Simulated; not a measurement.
# BiP (wurtzite): response to moved atoms and strain, part 2 of 2

Aim: move atoms of BiP (wurtzite) or strain its cell, and read the forces, the stress and the rise in energy. The start comes from a prototype table, not from a measured structure.

DFT PBE, scalar-relativistic, plane waves, PAW. Earlier steps stand in the parts before.

## 5. Strain e1 = +0.01, atoms carried along

The input, input.yaml:

```yaml
crystal:
  lattice:
    - [4.9538612085, 0.0, 0.0]
    - [-2.4769306042, 4.2476927261, 0.0]
    - [0.0, 0.0, 6.1737119889]
  atoms:
    - { symbol: Bi, position: [0.6666666667, 0.3333333333, 0.0317686379] }
    - { symbol: Bi, position: [0.3333333333, 0.6666666667, 0.5317686379] }
    - { symbol: P, position: [0.6666666667, 0.3333333333, 0.5934313621] }
    - { symbol: P, position: [0.3333333333, 0.6666666667, 0.0934313621] }
basis:
  ecutwfc: 420
  ecutrho_ratio: 4
kpoints:
  mp_grid: { grid: [8, 8, 6] }
hamiltonian:
  xc: pbe
scf:
  occupations: { method: gaussian, width: 0.05 }
output:
  forces: true
  stress: true
  eigenvalues: true
```

Started as:

```
dft run input.yaml --threads 2 --pin off --max-ram 2662MiB --backend cpu --events-out ev --progress --plain --runs-dir out
```

What it wrote (excerpt; [...] marks lines left out):

```text
Warning: RAYON_NUM_THREADS=2 ignored (pool sized by the plan → 2); use --threads N
[...]
Pseudopotentials: kind: paw
Pseudopotential: Bi, paw, valence charge 15, recommended cutoff 420 eV (normal), Bi.paw
Pseudopotential: P, paw, valence charge 5, recommended cutoff 420 eV (normal), P.paw
Functional definition: PBE
[...]
Crystal: 4 atoms, lattice volume = 129.910 Å³
Basis set: ecut = 420 eV, 2539 PW (Γ), exchange–correlation on 72×72×90 points (8 copies of the dense FFT grid, shifted against one another)
Bands: 24, of which v1, the nominal top of the filled ones, is band 20 counted from 1 (19 counted from 0)
Symmetry: 4 space group operations
Space group: Cmc21 (ITA 36), of the structure as read, at distance tolerance 5.1e-5 Å
k-points: 84 of 384 (time reversal used)
[...]
SCF iter   1: F=—  HF=-26303.702651 eV  |F-HF|=—  |Δ(HF+E_count)|=         —  Δρ=2.33e-3  dr2=1.18e-2  ethr=1.77e-3  ⟨swp⟩=6.7  Hψ=10205  notcnv=0
[...]
SCF iter   7: F=-26303.699074 eV  HF=-26303.699074 eV  |F-HF|=1.63e-7  |Δ(HF+E_count)|=   2.11e-6  Δρ=4.57e-6  dr2=2.92e-8  ethr=2.50e-10  ⟨swp⟩=8.5  Hψ=11004  notcnv=0
[...]
SCF converged after 7 iterations
Free energy (F): -26303.699074 eV
[...]
E sigma→0 (E₀):  -26303.699062 eV
Entropy (-TS):   -0.000024 eV (-0.006 meV/atom)
Fermi energy:    7.081886 eV
[...]
--- Forces (eV/Å), atoms counted from 1 ---
  atom   1  Bi     0.00000000     0.02404300     0.00190966
  atom   2  Bi    -0.00000000    -0.02404300     0.00190966
  atom   3  P      0.00000000     0.02084868    -0.00189791
  atom   4  P     -0.00000000    -0.02084868    -0.00189791
[...]
--- Stress (GPa, compression-positive) ---
       -0.671042       0.000000      -0.000000
        0.000000      -0.638256       0.000000
        0.000000       0.000000      -0.119625
  P = ⅓ Tr σ = -0.4763 GPa (-4.763 kbar)
--- Band table (eV; the first three rows and the last of 84) ---
[... band rows left out ...]
[...]
```

Wall time 9.9 s (2 threads of Arm Neoverse V2, shared host); peak memory 0.47 GiB.

In short: volume 32.478 Å³/atom, pressure -0.48 GPa, mesh gap 0.16 eV.

Forces on the atoms, as numbers:

| atom | x (eV/Å) | y (eV/Å) | z (eV/Å) |
| --- | --- | --- | --- |
| Bi1 | 0.000 | 0.024 | 0.002 |
| Bi2 | 0.000 | -0.024 | 0.002 |
| P3 | 0.000 | 0.021 | -0.002 |
| P4 | 0.000 | -0.021 | -0.002 |

## 6. All atoms moved at random (σ = 0.15 Å), cell strained at random (1 %)

The input, input.yaml:

```yaml
crystal:
  lattice:
    - [4.8801354687, -0.0291534426, 0.0283088598]
    - [-2.4653153562, 4.2675059388, -0.0331235407]
    - [0.035632499, -0.0275702209, 6.2526830343]
  atoms:
    - { symbol: Bi, position: [0.7038824528, 0.3388703958, 0.0015035182] }
    - { symbol: Bi, position: [0.3219878063, 0.6464096966, 0.5242664263] }
    - { symbol: P, position: [0.62377082, 0.3881103788, 0.6000160326] }
    - { symbol: P, position: [0.3503589208, 0.6266095287, 0.1246140229] }
basis:
  ecutwfc: 420
  ecutrho_ratio: 4
kpoints:
  mp_grid: { grid: [8, 8, 6] }
hamiltonian:
  xc: pbe
scf:
  occupations: { method: gaussian, width: 0.05 }
output:
  forces: true
  stress: true
  eigenvalues: true
```

Started as:

```
dft run input.yaml --threads 2 --pin off --max-ram 2662MiB --backend cpu --events-out ev --progress --plain --runs-dir out
```

What it wrote (excerpt; [...] marks lines left out):

```text
Warning: RAYON_NUM_THREADS=2 ignored (pool sized by the plan → 2); use --threads N
[...]
Pseudopotentials: kind: paw
Pseudopotential: Bi, paw, valence charge 15, recommended cutoff 420 eV (normal), Bi.paw
Pseudopotential: P, paw, valence charge 5, recommended cutoff 420 eV (normal), P.paw
Functional definition: PBE
[...]
Crystal: 4 atoms, lattice volume = 129.762 Å³
Basis set: ecut = 420 eV, 2543 PW (Γ), exchange–correlation on 72×72×90 points (8 copies of the dense FFT grid, shifted against one another)
Bands: 24, of which v1, the nominal top of the filled ones, is band 20 counted from 1 (19 counted from 0)
Symmetry: 1 space group operations
Space group: P1 (ITA 1), of the structure as read, at distance tolerance 5.1e-5 Å
k-points: 196 of 384 (time reversal used)
[...]
SCF iter   1: F=—  HF=-26302.946488 eV  |F-HF|=—  |Δ(HF+E_count)|=         —  Δρ=1.98e-3  dr2=8.96e-3  ethr=1.77e-3  ⟨swp⟩=7.3  Hψ=25065  notcnv=0
[...]
SCF iter   7: F=-26302.943929 eV  HF=-26302.943929 eV  |F-HF|=1.69e-8  |Δ(HF+E_count)|=   1.11e-7  Δρ=3.30e-6  dr2=1.27e-8  ethr=2.50e-10  ⟨swp⟩=7.0  Hψ=23290  notcnv=0
[...]
SCF converged after 7 iterations
Free energy (F): -26302.943929 eV
[...]
E sigma→0 (E₀):  -26302.943340 eV
Entropy (-TS):   -0.001178 eV (-0.295 meV/atom)
Fermi energy:    6.843805 eV
[...]
--- Forces (eV/Å), atoms counted from 1 ---
  atom   1  Bi    -0.43078239    -0.36527873     1.06667722
  atom   2  Bi    -1.91736495     1.28488061     0.71331032
  atom   3  P      2.03099354    -1.20591010    -0.30019740
  atom   4  P      0.31713208     0.28631572    -1.47979149
[...]
--- Stress (GPa, compression-positive) ---
        4.165175      -1.654990       0.444846
       -1.654990       0.728762      -0.351353
        0.444846      -0.351354       5.222363
  P = ⅓ Tr σ = 3.3721 GPa (33.721 kbar)
--- Band table (eV; the first three rows and the last of 196) ---
[... band rows left out ...]
[...]
```

It took 24 s on 2 threads of Arm Neoverse V2, shared host; peak memory 0.7 GiB.

In short: volume 32.441 Å³/atom, pressure 3.37 GPa, no gap.

Forces on the atoms, as numbers:

| atom | x (eV/Å) | y (eV/Å) | z (eV/Å) |
| --- | --- | --- | --- |
| Bi1 | -0.431 | -0.365 | 1.067 |
| Bi2 | -1.917 | 1.285 | 0.713 |
| P3 | 2.031 | -1.206 | -0.300 |
| P4 | 0.317 | 0.286 | -1.480 |

## 7. All atoms moved at random (σ = 0.06 Å), cell strained at random (1 %)

The input, input.yaml:

```yaml
crystal:
  lattice:
    - [4.8700646846, -0.0065158306, -0.0059825155]
    - [-2.440675217, 4.2544169896, 0.070967329]
    - [-0.0075302212, 0.0987982685, 6.2381462933]
  atoms:
    - { symbol: Bi, position: [0.6432095719, 0.3259209325, 0.0229387684] }
    - { symbol: Bi, position: [0.3451687019, 0.6793393742, 0.5394279373] }
    - { symbol: P, position: [0.6788147049, 0.3388476501, 0.5863351505] }
    - { symbol: P, position: [0.3328070212, 0.6558920432, 0.1016981438] }
basis:
  ecutwfc: 420
  ecutrho_ratio: 4
kpoints:
  mp_grid: { grid: [8, 8, 6] }
hamiltonian:
  xc: pbe
scf:
  occupations: { method: gaussian, width: 0.05 }
output:
  forces: true
  stress: true
  eigenvalues: true
```

Started as:

```
dft run input.yaml --threads 2 --pin off --max-ram 2662MiB --backend cpu --events-out ev --progress --plain --runs-dir out
```

What it wrote (excerpt; [...] marks lines left out):

```text
Warning: RAYON_NUM_THREADS=2 ignored (pool sized by the plan → 2); use --threads N
[...]
Pseudopotentials: kind: paw
Pseudopotential: Bi, paw, valence charge 15, recommended cutoff 420 eV (normal), Bi.paw
Pseudopotential: P, paw, valence charge 5, recommended cutoff 420 eV (normal), P.paw
Functional definition: PBE
[...]
Crystal: 4 atoms, lattice volume = 129.118 Å³
Basis set: ecut = 420 eV, 2539 PW (Γ), exchange–correlation on 72×72×90 points (8 copies of the dense FFT grid, shifted against one another)
Bands: 24, of which v1, the nominal top of the filled ones, is band 20 counted from 1 (19 counted from 0)
Symmetry: 1 space group operations
Space group: P1 (ITA 1), of the structure as read, at distance tolerance 5.1e-5 Å
k-points: 196 of 384 (time reversal used)
[...]
SCF iter   1: F=—  HF=-26303.638196 eV  |F-HF|=—  |Δ(HF+E_count)|=         —  Δρ=2.48e-3  dr2=1.47e-2  ethr=1.77e-3  ⟨swp⟩=6.7  Hψ=23741  notcnv=0
[...]
SCF iter   8: F=-26303.633577 eV  HF=-26303.633577 eV  |F-HF|=2.54e-8  |Δ(HF+E_count)|=   4.36e-7  Δρ=4.61e-6  dr2=2.92e-8  ethr=2.50e-10  ⟨swp⟩=7.3  Hψ=23139  notcnv=0
[...]
SCF converged after 8 iterations
Free energy (F): -26303.633577 eV
[...]
E sigma→0 (E₀):  -26303.633242 eV
Entropy (-TS):   -0.000670 eV (-0.168 meV/atom)
Fermi energy:    7.158895 eV
[...]
--- Forces (eV/Å), atoms counted from 1 ---
  atom   1  Bi     0.56415430    -0.09296644     0.12554534
  atom   2  Bi     0.09345278    -0.17266852    -0.30769204
  atom   3  P     -0.16521122     0.12230761     0.19936701
  atom   4  P     -0.49243748     0.14333487    -0.01720787
[...]
--- Stress (GPa, compression-positive) ---
        0.298663      -0.352304       0.142766
       -0.352304       0.351553      -0.516366
        0.142767      -0.516366      -0.976089
  P = ⅓ Tr σ = -0.1086 GPa (-1.086 kbar)
--- Band table (eV; the first three rows and the last of 196) ---
[... band rows left out ...]
[...]
```

It took 24 s on 2 threads of Arm Neoverse V2, shared host; peak memory 0.69 GiB.

Result: volume 32.279 Å³/atom, pressure -0.11 GPa, metallic.

Forces on the atoms, as numbers:

| atom | x (eV/Å) | y (eV/Å) | z (eV/Å) |
| --- | --- | --- | --- |
| Bi1 | 0.564 | -0.093 | 0.126 |
| Bi2 | 0.093 | -0.173 | -0.308 |
| P3 | -0.165 | 0.122 | 0.199 |
| P4 | -0.492 | 0.143 | -0.017 |

## 8. The distortions side by side

What follows sums up all 2 parts.

| change | change of free energy (meV/atom) | largest force (eV/Å) | largest change of stress (GPa) |
| --- | --- | --- | --- |
| atom 3 (P) moved 0.12 Å along z | 11.66 | 0.839 | 2.10 |
| atom 2 (Bi) moved 0.08 Å along z | 4.36 | 0.410 | 0.93 |
| strain e2 = +0.03, atoms carried along | 5.79 | 0.046 | 1.85 |
| strain e1 = +0.01, atoms carried along | 0.68 | 0.024 | 0.67 |
| all atoms moved at random (σ = 0.15 Å), cell strained at random (1 %) | 189.47 | 2.416 | 5.22 |
| all atoms moved at random (σ = 0.06 Å), cell strained at random (1 %) | 17.05 | 0.585 | 0.98 |

Moving atom 3 by 0.12 Å meets a restoring force of 0.839 eV/Å along the move, a force constant of about 7.0 eV/Å². Moving atom 2 by 0.08 Å meets a restoring force of 0.410 eV/Å along the move, a force constant of about 5.1 eV/Å². The strain e2 = +0.03 changes that stress component by -1.85 GPa (compression positive), a ratio of 62 GPa; that is a secant over a finite strain with the atoms carried along, not the elastic constant. The strain e1 = +0.01 changes that stress component by -0.67 GPa (compression positive), a ratio of 67 GPa; that is a secant over a finite strain with the atoms carried along, not the elastic constant. No change lowers the energy by more than 0.5 meV/atom; other distortions weren't tried. Spin–orbit coupling is left out, though the cell holds Bi; in elements this heavy it can shift levels and gaps by tenths of an eV.
